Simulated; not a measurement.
# ZrHg: candidate structures

2 trial structures of ZrHg are relaxed, then compared.

Method: DFT PBE, scalar-relativistic, plane waves, PAW.

1 further run of the same task is left out (it didn't finish).

## 1. The structure to begin with

The structure is trigonal, space group R-3m (No. 166). The conventional cell has a = 3.091 Å, b = 3.091 Å, c = 14.766 Å, α = 90.00°, β = 90.00°, γ = 120.00°. Around Zr (site symmetry -3m) lie 6 Hg at 3.04 Å and 6 Zr at 3.09 Å. Around Hg (site symmetry -3m) lie 6 Zr at 3.04 Å and 6 Hg at 3.09 Å.

Structure file:

```
CELL_PARAMETERS angstrom
1.54528 0.89217 4.92199
-1.54528 0.89217 4.92199
0.00000 -1.78433 4.92199
ATOMIC_POSITIONS crystal
Zr 0.00000 0.00000 0.00000
Hg 0.50000 0.50000 0.50000
```

This is candidate A: CuPt (L1_1) type (R-3m, No. 166).

## 2. A first look at the start (candidate A)

File input.yaml:

```yaml
crystal:
  lattice:
    - [1.5452759647, 0.8921654942, 4.9219901098]
    - [-1.5452759647, 0.8921654942, 4.9219901098]
    - [0.0, -1.7843309884, 4.9219901098]
  atoms:
    - { symbol: Zr, position: [0.0, 0.0, 0.0] }
    - { symbol: Hg, position: [0.5, 0.5, 0.5] }
basis:
  ecutwfc: 420
kpoints:
  mp_grid: { grid: [6, 6, 6] }
hamiltonian:
  xc: pbe
scf:
  occupations: { method: gaussian, width: 0.1 }
  lower_state_search: "off"
output:
  forces: true
  stress: true
  eigenvalues: true
```

Launch:

```bash
dft run input.yaml --threads 1 --pin off --max-ram 2560MiB --backend cpu --events-out ev --progress --plain --runs-dir out
```

Output (excerpt; [...] marks lines left out):

```text
Warning: RAYON_NUM_THREADS=1 ignored (pool sized by the plan → 1); use --threads N
[...]
Pseudopotentials: kind: paw
Pseudopotential: Zr, paw, valence charge 12, recommended cutoff 420 eV (normal), Zr.paw
Pseudopotential: Hg, paw, valence charge 20, recommended cutoff 420 eV (normal), Hg.paw
Functional definition: PBE
[...]
Crystal: 2 atoms, lattice volume = 40.714 Å³
Basis set: ecut = 420 eV, 809 PW (Γ), FFT grids on a1−a3, a2−a3, a3, exchange–correlation on 48×48×72 points (8 copies of the dense FFT grid, shifted against one another)
Bands: 20, of which v1, the nominal top of the filled ones, is band 16 counted from 1 (15 counted from 0)
Symmetry: 12 space group operations
[...]
SCF converged after 6 iterations
Free energy (F): -17997.262640 eV
[...]
E sigma→0 (E₀):  -17997.256868 eV
Entropy (-TS):   -0.011544 eV (-5.772 meV/atom)
Fermi energy:    17.188521 eV
[...]
--- Forces (eV/Å), atoms counted from 1 ---
  atom   1  Zr     0.00000000     0.00000000     0.00000000
  atom   2  Hg    -0.00000000     0.00000000     0.00000000
[...]
--- Stress (GPa, compression-positive) ---
        9.300828       0.000000      -0.000000
        0.000000       9.300828      -0.000000
       -0.000000      -0.000000      12.899039
  P = ⅓ Tr σ = 10.5002 GPa (105.002 kbar)
--- Band table (eV; the first three rows and the last of 32) ---
  k-point 0: bands = ["-98.2172", "-46.6529", "-46.6150", "-46.6150", "-31.4272", "-9.6589", "-8.8846", "-8.8846", "7.8882", "9.2761", "9.6040", "9.6040", "10.2953", "10.2953", "15.1809", "16.7260", "18.7447", "18.7447", "21.2333", "21.2333"]
[...]
```

Wall time 1.3 s (1 thread of Arm Neoverse V2, shared host); peak memory 0.31 GiB.

Read-out: pressure 10.5 GPa, largest force 0.00 eV/Å, gap on this mesh none (metal). Stress or forces are large, so a loose relaxation on a coarse mesh comes first.

## 3. Rough relaxation on the coarse mesh (candidate A)

input.yaml: that of step 2 with these lines changed.

```diff
@@ -21 +21,6 @@
   eigenvalues: true
+relax:
+  adjacent_minimum: "off"
+  f_tol: 0.04
+  max_steps: 70
+  cell: { stress_tol: 0.4 }
```

Launch:

```bash
dft run input.yaml --threads 1 --pin off --max-ram 2560MiB --backend cpu --events-out ev --progress --plain --runs-dir out
```

Output:

```text
Warning: RAYON_NUM_THREADS=1 ignored (pool sized by the plan → 1); use --threads N
basis.fft_grid_basis auto: the FFT boxes are laid along the combinations [[1, 0, -1], [0, 1, -1], [0, 0, 1]] of the cell's own vectors, 3.091, 3.091 and 5.235 Å long. The dense box has 24×24×36 points. Along the cell's own vectors, as sized, it would have 36×36×36, 2.25 times as many. Of the 12 symmetry operations that the crystal satisfies within crystal.symmetry.tolerance (time reversal apart; of a slab, those that keep its plane) the dense box along the cell's own vectors carries 12, and the one as laid loses 8 of those. basis.fft_grid_basis: typed keeps the cell's own vectors: state it where this run's energies or levels are differenced outside the engine with another run's, or held beside a run that keeps those vectors.
Engine: dft, aarch64-unknown-linux-gnu
Pseudopotentials: kind: paw
Pseudopotential: Zr, paw, valence charge 12, recommended cutoff 420 eV (normal), Zr.paw
Pseudopotential: Hg, paw, valence charge 20, recommended cutoff 420 eV (normal), Hg.paw
Functional definition: PBE
  parameter kappa = 0.804
  parameter beta = 0.06672455060314922
  exchange = pbe_x(kappa = kappa, mu = beta*pi^2/3)
  correlation = pbe_c(beta = beta)
Crystal: 2 atoms, lattice volume = 40.714 Å³
Basis set: ecut = 420 eV, 809 PW (Γ), FFT grids on a1−a3, a2−a3, a3, exchange–correlation on 48×48×72 points (8 copies of the dense FFT grid, shifted against one another)
Bands: 20, of which v1, the nominal top of the filled ones, is band 16 counted from 1 (15 counted from 0)
Symmetry: 12 space group operations
Space group: R-3m (ITA 166), of the structure as read, at distance tolerance 3.4e-5 Å
k-points: 32 of 216
Non-local potential: Zr, projectors of the file, l = 0: 3, l = 1: 2, l = 2: 2, l = 3: 2
Non-local potential: Hg, projectors of the file, l = 0: 3, l = 1: 2, l = 2: 2, l = 3: 1
PAW form: soft (Blöchl's): semilocal exchange-correlation on the pseudo side does not see the compensation charge
PAW one-centre angular grid: Zr, 590 points (default); XC on 64 Gauss nodes
PAW one-centre angular grid: Hg, 590 points (default); XC on 64 Gauss nodes
Initial density: superposition of atomic densities (neutral atoms: chi_scale 0, normalization atom), corrected by the library's trained network
Initial wavefunctions: pseudopotential atomic-orbital guess
Functional: x = pbe(κ = 0.804, μ = 0.2195149727645171), c = pbe(β = 0.06672455060314922)
SCF iter   1: F=—  HF=-17997.261843 eV  |F-HF|=—  |Δ(HF+E_count)|=         —  Δρ=2.54e-3  dr2=2.35e-3  ethr=1.77e-3  ⟨swp⟩=4.1  Hψ=2464  notcnv=0
preconditioner: auto → Kerker (q_TF=auto, 2.621 Å⁻¹)  [metal: Δε(μ)=0.021 eV  Ē_g=13.989 eV  σ=0.100 eV  W_gap=0.12  n_scr=16 (ndim 8)  ℏωp=27.3 eV  f_vac=0.000  D(μ)=2.32/eV (n_scr^D=28)]
SCF iter   2: F=—  HF=-17997.262644 eV  |F-HF|=—  |Δ(HF+E_count)|=   8.01e-4  Δρ=1.53e-3  dr2=8.28e-4  ethr=7.33e-6  ⟨swp⟩=2.5  Hψ=1103  notcnv=0
SCF iter   3: F=—  HF=-17997.262643 eV  |F-HF|=—  |Δ(HF+E_count)|=   7.84e-7  Δρ=2.76e-4  dr2=3.87e-5  ethr=2.59e-6  ⟨swp⟩=2.1  Hψ=802  notcnv=0
SCF iter   4: F=—  HF=-17997.262640 eV  |F-HF|=—  |Δ(HF+E_count)|=   2.70e-6  Δρ=9.42e-5  dr2=2.97e-6  ethr=1.21e-7  ⟨swp⟩=1.7  Hψ=716  notcnv=0
iter 5 did not close the SCF: its close was put off for the readings that it lacked (scf_convergence_deferred on its scf_iter line)
SCF iter   5: F=-17997.262640 eV  HF=-17997.262640 eV  |F-HF|=4.37e-9  |Δ(HF+E_count)|=   6.43e-8  Δρ=1.52e-5  dr2=7.96e-8  ethr=9.29e-9  ⟨swp⟩=2.2  Hψ=880  notcnv=0
SCF iter   6: F=-17997.262640 eV  HF=-17997.262640 eV  |F-HF|=7.28e-12  |Δ(HF+E_count)|=   1.64e-8  Δρ=4.03e-6  dr2=5.40e-9  ethr=2.49e-10  ⟨swp⟩=2.4  Hψ=2205  notcnv=0
SCF 1 converged in 6 iterations: F = -17997.262640 eV  dr2 = 5.40e-9
relax step   1: F+E_penalty+E_count = -17997.26264020 eV  Δ(F+E_penalty+E_count) = +0.000e0 eV  max|allowed force component| = 6.521e-29 eV/Å  Δτ_max = 0.0000 Å  P = +10.500 GPa  Ω = 40.714 Å³  (6 SCF iters, dr2 threshold 1.00e-7 eV, accepted)
Crystal: 2 atoms, lattice volume = 45.672 Å³
Basis set: ecut = 420 eV, 905 PW (Γ), FFT grids on a1−a3, a2−a3, a3, exchange–correlation on 48×48×72 points (8 copies of the dense FFT grid, shifted against one another)
Initial density: handed on by an earlier stage of this run
Initial wavefunctions: those handed on with the density
iter 1 solved again at ethr=3.05e-3 eV; its pass at ethr=3.10e-3 eV (dr2=9.75e-1 eV) is discarded
SCF iter   1: F=—  HF=-17997.567596 eV  |F-HF|=—  |Δ(HF+E_count)|=         —  Δρ=2.15e-2  dr2=9.81e-1  ethr=3.05e-3  ⟨swp⟩=1.0  Hψ=3349  notcnv=0
preconditioner: auto → Kerker (q_TF=auto, 2.571 Å⁻¹)  [metal: Δε(μ)=0.050 eV  Ē_g=8.290 eV  σ=0.100 eV  W_gap=0.28  n_scr=16 (ndim 8)  ℏωp=22.0 eV  f_vac=0.000  D(μ)=2.72/eV (n_scr^D=28)]
SCF iter   2: F=—  HF=-17997.428119 eV  |F-HF|=—  |Δ(HF+E_count)|=   1.39e-1  Δρ=9.80e-3  dr2=2.37e-1  ethr=3.05e-3  ⟨swp⟩=1.9  Hψ=725  notcnv=0
SCF iter   3: F=—  HF=-17997.384403 eV  |F-HF|=—  |Δ(HF+E_count)|=   4.37e-2  Δρ=3.14e-3  dr2=9.84e-3  ethr=7.39e-4  ⟨swp⟩=2.0  Hψ=945  notcnv=0
SCF iter   4: F=—  HF=-17997.381996 eV  |F-HF|=—  |Δ(HF+E_count)|=   2.41e-3  Δρ=6.55e-4  dr2=3.10e-4  ethr=3.08e-5  ⟨swp⟩=2.4  Hψ=919  notcnv=0
SCF iter   5: F=—  HF=-17997.381976 eV  |F-HF|=—  |Δ(HF+E_count)|=   2.02e-5  Δρ=1.99e-4  dr2=3.45e-5  ethr=9.68e-7  ⟨swp⟩=2.0  Hψ=1013  notcnv=0
SCF iter   6: F=—  HF=-17997.381969 eV  |F-HF|=—  |Δ(HF+E_count)|=   6.78e-6  Δρ=4.21e-5  dr2=8.19e-7  ethr=1.08e-7  ⟨swp⟩=2.0  Hψ=796  notcnv=0
SCF iter   7: F=-17997.381969 eV  HF=-17997.381970 eV  |F-HF|=4.23e-8  |Δ(HF+E_count)|=   1.29e-7  Δρ=1.22e-5  dr2=8.22e-8  ethr=6.25e-10  ⟨swp⟩=4.8  Hψ=2526  notcnv=0
SCF 2 converged in 7 iterations: F = -17997.381969 eV  dr2 = 8.22e-8
relax step   2: F+E_penalty+E_count = -17997.38196949 eV  Δ(F+E_penalty+E_count) = -1.193e-1 eV  max|allowed force component| = 4.207e-29 eV/Å  Δτ_max = 0.0000 Å  P = -1.587 GPa  Ω = 45.672 Å³  energy of the carried Pulay correction = -1.248e-3 eV  (7 SCF iters, dr2 threshold 2.00e-7 eV, accepted)
Crystal: 2 atoms, lattice volume = 44.973 Å³
Basis set: ecut = 420 eV, 869 PW (Γ), FFT grids on a1−a3, a2−a3, a3, exchange–correlation on 48×48×72 points (8 copies of the dense FFT grid, shifted against one another)
iter 1 solved again at ethr=3.62e-5 eV; its pass at ethr=3.10e-3 eV (dr2=1.16e-2 eV) is discarded
SCF iter   1: F=—  HF=-17997.389441 eV  |F-HF|=—  |Δ(HF+E_count)|=         —  Δρ=2.47e-3  dr2=1.14e-2  ethr=3.62e-5  ⟨swp⟩=1.0  Hψ=3192  notcnv=0
preconditioner: auto → Kerker (q_TF=auto, 2.578 Å⁻¹)  [metal: Δε(μ)=0.055 eV  Ē_g=7.637 eV  σ=0.100 eV  W_gap=0.30  n_scr=16 (ndim 8)  ℏωp=22.1 eV  f_vac=0.000  D(μ)=2.71/eV (n_scr^D=28)]
SCF iter   2: F=—  HF=-17997.387706 eV  |F-HF|=—  |Δ(HF+E_count)|=   1.74e-3  Δρ=1.17e-3  dr2=3.20e-3  ethr=3.57e-5  ⟨swp⟩=1.1  Hψ=643  notcnv=0
SCF iter   3: F=—  HF=-17997.387046 eV  |F-HF|=—  |Δ(HF+E_count)|=   6.60e-4  Δρ=3.55e-4  dr2=1.53e-4  ethr=9.98e-6  ⟨swp⟩=2.0  Hψ=714  notcnv=0
SCF iter   4: F=—  HF=-17997.387009 eV  |F-HF|=—  |Δ(HF+E_count)|=   3.70e-5  Δρ=8.99e-5  dr2=5.85e-6  ethr=4.77e-7  ⟨swp⟩=2.1  Hψ=760  notcnv=0
SCF iter   5: F=—  HF=-17997.387008 eV  |F-HF|=—  |Δ(HF+E_count)|=   1.05e-6  Δρ=2.91e-5  dr2=4.33e-7  ethr=1.83e-8  ⟨swp⟩=2.0  Hψ=891  notcnv=0
SCF iter   6: F=-17997.387008 eV  HF=-17997.387008 eV  |F-HF|=7.60e-10  |Δ(HF+E_count)|=   3.21e-8  Δρ=5.07e-6  dr2=1.25e-8  ethr=6.25e-10  ⟨swp⟩=4.4  Hψ=2178  notcnv=0
SCF 3 converged in 6 iterations: F = -17997.387008 eV  dr2 = 1.25e-8
relax step   3: F+E_penalty+E_count = -17997.38700814 eV  Δ(F+E_penalty+E_count) = -5.039e-3 eV  max|allowed force component| = 3.366e-29 eV/Å  Δτ_max = 0.0000 Å  P = -0.255 GPa  Ω = 44.973 Å³  energy of the carried Pulay correction = -1.076e-3 eV  (6 SCF iters, dr2 threshold 2.00e-7 eV, accepted)
Crystal: 2 atoms, lattice volume = 44.829 Å³
Basis set: ecut = 420 eV, 863 PW (Γ), FFT grids on a1−a3, a2−a3, a3, exchange–correlation on 48×48×72 points (8 copies of the dense FFT grid, shifted against one another)
iter 1 solved again at ethr=1.05e-6 eV; its pass at ethr=3.10e-3 eV (dr2=3.36e-4 eV) is discarded
SCF iter   1: F=—  HF=-17997.387590 eV  |F-HF|=—  |Δ(HF+E_count)|=         —  Δρ=5.38e-4  dr2=3.43e-4  ethr=1.05e-6  ⟨swp⟩=2.0  Hψ=3205  notcnv=0
preconditioner: auto → Kerker (q_TF=auto, 2.579 Å⁻¹)  [metal: Δε(μ)=0.057 eV  Ē_g=7.713 eV  σ=0.100 eV  W_gap=0.31  n_scr=16 (ndim 8)  ℏωp=22.2 eV  f_vac=0.000  D(μ)=2.77/eV (n_scr^D=28)]
SCF iter   2: F=—  HF=-17997.387536 eV  |F-HF|=—  |Δ(HF+E_count)|=   5.37e-5  Δρ=2.48e-4  dr2=7.77e-5  ethr=1.05e-6  ⟨swp⟩=1.4  Hψ=704  notcnv=0
SCF iter   3: F=—  HF=-17997.387512 eV  |F-HF|=—  |Δ(HF+E_count)|=   2.43e-5  Δρ=8.66e-5  dr2=7.92e-6  ethr=2.43e-7  ⟨swp⟩=1.4  Hψ=666  notcnv=0
SCF iter   4: F=—  HF=-17997.387510 eV  |F-HF|=—  |Δ(HF+E_count)|=   1.49e-6  Δρ=3.05e-5  dr2=4.60e-7  ethr=2.47e-8  ⟨swp⟩=2.3  Hψ=836  notcnv=0
SCF iter   5: F=-17997.387510 eV  HF=-17997.387510 eV  |F-HF|=7.65e-9  |Δ(HF+E_count)|=   1.32e-7  Δρ=7.19e-6  dr2=2.49e-8  ethr=6.25e-10  ⟨swp⟩=4.1  Hψ=2102  notcnv=0
SCF 4 converged in 5 iterations: F = -17997.387510 eV  dr2 = 2.49e-8
relax step   4: F+E_penalty+E_count = -17997.38751001 eV  Δ(F+E_penalty+E_count) = -5.019e-4 eV  max|allowed force component| = 8.415e-30 eV/Å  Δτ_max = 0.0000 Å  P = +0.101 GPa  Ω = 44.829 Å³  energy of the carried Pulay correction = -1.036e-3 eV  (5 SCF iters, dr2 threshold 2.00e-7 eV, accepted)
Basis set: ecut = 420 eV, 863 PW (Γ), FFT grids on a1−a3, a2−a3, a3, exchange–correlation on 48×48×80 points (8 copies of the dense FFT grid, shifted against one another)
Initial wavefunctions: pseudopotential atomic-orbital guess (no wavefunctions were taken with the density)
iter 1 solved again at ethr=2.42e-8 eV; its pass at ethr=3.10e-3 eV (dr2=7.75e-6 eV) is discarded
SCF iter   1: F=—  HF=-17997.388259 eV  |F-HF|=—  |Δ(HF+E_count)|=         —  Δρ=3.50e-4  dr2=3.37e-6  ethr=2.42e-8  ⟨swp⟩=3.0  Hψ=4328  notcnv=0
preconditioner: auto → Kerker (q_TF=auto, 2.579 Å⁻¹)  [metal: Δε(μ)=0.057 eV  Ē_g=7.726 eV  σ=0.100 eV  W_gap=0.31  n_scr=16 (ndim 8)  ℏωp=22.2 eV  f_vac=0.000  D(μ)=2.78/eV (n_scr^D=28)]
SCF iter   2: F=—  HF=-17997.388383 eV  |F-HF|=—  |Δ(HF+E_count)|=   1.25e-4  Δρ=1.79e-4  dr2=8.41e-7  ethr=1.05e-8  ⟨swp⟩=2.0  Hψ=1065  notcnv=0
SCF iter   3: F=—  HF=-17997.388427 eV  |F-HF|=—  |Δ(HF+E_count)|=   4.41e-5  Δρ=1.25e-5  dr2=8.65e-9  ethr=2.63e-9  ⟨swp⟩=3.0  Hψ=1211  notcnv=0
SCF iter   4: F=-17997.388427 eV  HF=-17997.388427 eV  |F-HF|=1.97e-9  |Δ(HF+E_count)|=   1.36e-7  Δρ=1.59e-6  dr2=6.84e-10  ethr=4.00e-12  ⟨swp⟩=4.0  Hψ=2078  notcnv=0
SCF 5 converged in 4 iterations: F = -17997.388427 eV  dr2 = 6.84e-10
relax step   5: F+E_penalty+E_count = -17997.38842738 eV  Δ(F+E_penalty+E_count) = -9.174e-4 eV  max|allowed force component| = 8.415e-30 eV/Å  Δτ_max = 0.0000 Å  P = +0.093 GPa  Ω = 44.829 Å³  stress off target by 2.18e-1 GPa  SCF on the basis re-selected at this cell (its energy is not comparable with the rows above)  (4 SCF iters)
basis re-selected at this cell: Δ(F+E_penalty+E_count) = -9.174e-4 eV, ΔP = -0.007 GPa vs the last step (what re-selecting the basis moved, of the pressure what is left beyond the Pulay correction that the steps carried, after the strain that the cell walked since its last selection, with what the two solves' SCF thresholds leave and, on support functions, any second-order correction that the steps lacked; it is no measure of the basis error at this ecutwfc). The dense FFT grid was sized anew with the basis: this SCF ran on 24×24×40 points, the steps before it on 24×24×36, so part of this shift can come from that change (see relax.cell in the input reference). This SCF's stress stands 2.18e-1 GPa from its target on what of the cell is left free (relax.cell.stress_tol is 4.00e-1 GPa) and its largest allowed force component is 8.41e-30 eV/Å (relax.f_tol is 4.00e-2 eV/Å): within both
SCF converged after 4 iterations
Free energy (F): -17997.388427 eV
Harris-Foulkes:  -17997.388427 eV  (|F-HF|=1.97e-9)
Internal energy: -17997.374522 eV  (E = F + TS)
E sigma→0 (E₀):  -17997.381475 eV
Entropy (-TS):   -0.013905 eV (-6.953 meV/atom)
Fermi energy:    15.288073 eV
--- Per-component energies (eV) ---
  E_band       = -466.142905
  E_kinetic    = 936.155209
  E_local      = -3290.801195  (includes V_loc(G=0)·N_el)
  E_nonlocal   = 150.754188
  E_hartree    = 1356.109558
  E_xc         = -382.820602
  E_vxc        = -454.285191  (∫ρ·V_xc dr)
  E_paw        = -12897.286146  (= ΣΔE_a)
  E_vpaw       = -520.186499  (= ΣTr[D̂ρ^β])
  E_aug_tail   = 0.000955  (compensation charges beyond the density's cutoff)
  E_ewald      = -3869.486489
  E_smearing   = -0.013905  (= −TS)
  E_closure    = -0.000000  (closes the sum)
  Σ components = -17997.388427   (vs F -17997.388427, Δ=0.00e0)
--- Forces (eV/Å), atoms counted from 1 ---
  atom   1  Zr    -0.00000000    -0.00000000     0.00000000
  atom   2  Hg    -0.00000000     0.00000000     0.00000000
  max |Σ_I F_I| component: 1.68e-29 eV/Å
--- Stress (GPa, compression-positive) ---
        0.218113       0.000000      -0.000000
        0.000000       0.218113      -0.000000
       -0.000000      -0.000000      -0.155955
  P = ⅓ Tr σ = 0.0934 GPa (0.934 kbar)
--- Band table (eV; the first three rows and the last of 32) ---
  k-point 0: bands = ["-99.8471", "-48.2752", "-48.2521", "-48.2521", "-33.5886", "-11.7732", "-11.1403", "-11.1403", "6.6721", "7.7758", "8.0558", "8.0558", "8.6369", "8.6369", "13.3019", "14.7962", "16.7133", "16.7133", "18.8955", "18.8955"]
  k-point 1: bands = ["-99.8468", "-48.2744", "-48.2600", "-48.2542", "-33.5643", "-11.7450", "-11.3383", "-11.1854", "7.2687", "7.9815", "8.0369", "8.3142", "8.3918", "8.6058", "13.8015", "14.6688", "16.0651", "17.4160", "18.4983", "19.1333"]
  k-point 2: bands = ["-99.8464", "-48.2756", "-48.2728", "-48.2584", "-33.5152", "-11.7176", "-11.6880", "-11.2740", "7.3970", "7.9582", "8.2984", "8.5192", "8.9104", "9.8061", "13.5700", "14.4465", "16.2176", "17.7547", "18.5271", "19.2359"]
  k-point 31: bands = ["-99.8471", "-48.2753", "-48.2522", "-48.2522", "-33.5881", "-11.7865", "-11.1409", "-11.1409", "6.9952", "8.0765", "8.0765", "8.6363", "8.6810", "8.6810", "10.7984", "14.7466", "16.5438", "16.5438", "18.6051", "18.6051"]
--- Relaxed structure (4 steps of the walk, 4 accepted, 1 SCFs on fresh bases) ---
  F+E_penalty+E_count = -17997.38842738 eV   max|allowed force component| = 8.415e-30 eV/Å   (the final SCF, on the basis selected at the relaxed cell)
  cell:  # Å, volume = 44.8287 Å³
    - [1.5930475462682936, 0.919746429669872, 5.0992650746010915]
    - [-1.5930475462682936, 0.919746429669872, 5.0992650746010915]
    - [5.055967093806522e-34, -1.839492859339744, 5.0992650746010915]
  atoms:
    - { symbol: Zr, position: [-2.330567182003117e-35, -1.2757272243718582e-35, -2.252879240226538e-35] }
    - { symbol: Hg, position: [0.5, 0.5, 0.5] }
```

It took 7.2 s on 1 thread of Arm Neoverse V2, shared host; peak memory 0.34 GiB.

The steps of the relaxation:

```
step  energy from step 1 (eV/cell)  largest force component (eV/Å)  pressure (GPa)  volume (Å³)
   1                        0.0000                          0.0000           10.50        40.71
   2                       -0.1193                          0.0000           -1.59        45.67
   3                       -0.1244                          0.0000           -0.25        44.97
   4                       -0.1249                          0.0000            0.10        44.83
   5                       -0.1258                          0.0000            0.09        44.83
```

Step 1 is the start. Step 5 repeats the geometry before it on a plane-wave basis chosen anew for that cell, so its energy need not be comparable with the rows above.

Lengths and angles in the start's conventional setting:

|  | before | after | change |
| --- | --- | --- | --- |
| a (Å) | 3.091 | 3.186 | +3.1 % |
| b (Å) | 3.091 | 3.186 | +3.1 % |
| c (Å) | 14.766 | 15.298 | +3.6 % |
| volume (Å³/atom) | 20.36 | 22.41 | +10.1 % |
| shortest distance (Å) | 3.040 | 3.144 | +3.4 % |
| space group (0.01 Å) | R-3m | R-3m | same |

Forces and stress were held to the start's 12 operations: a distortion of lower symmetry was not tested.

[end of part 1 of 4]
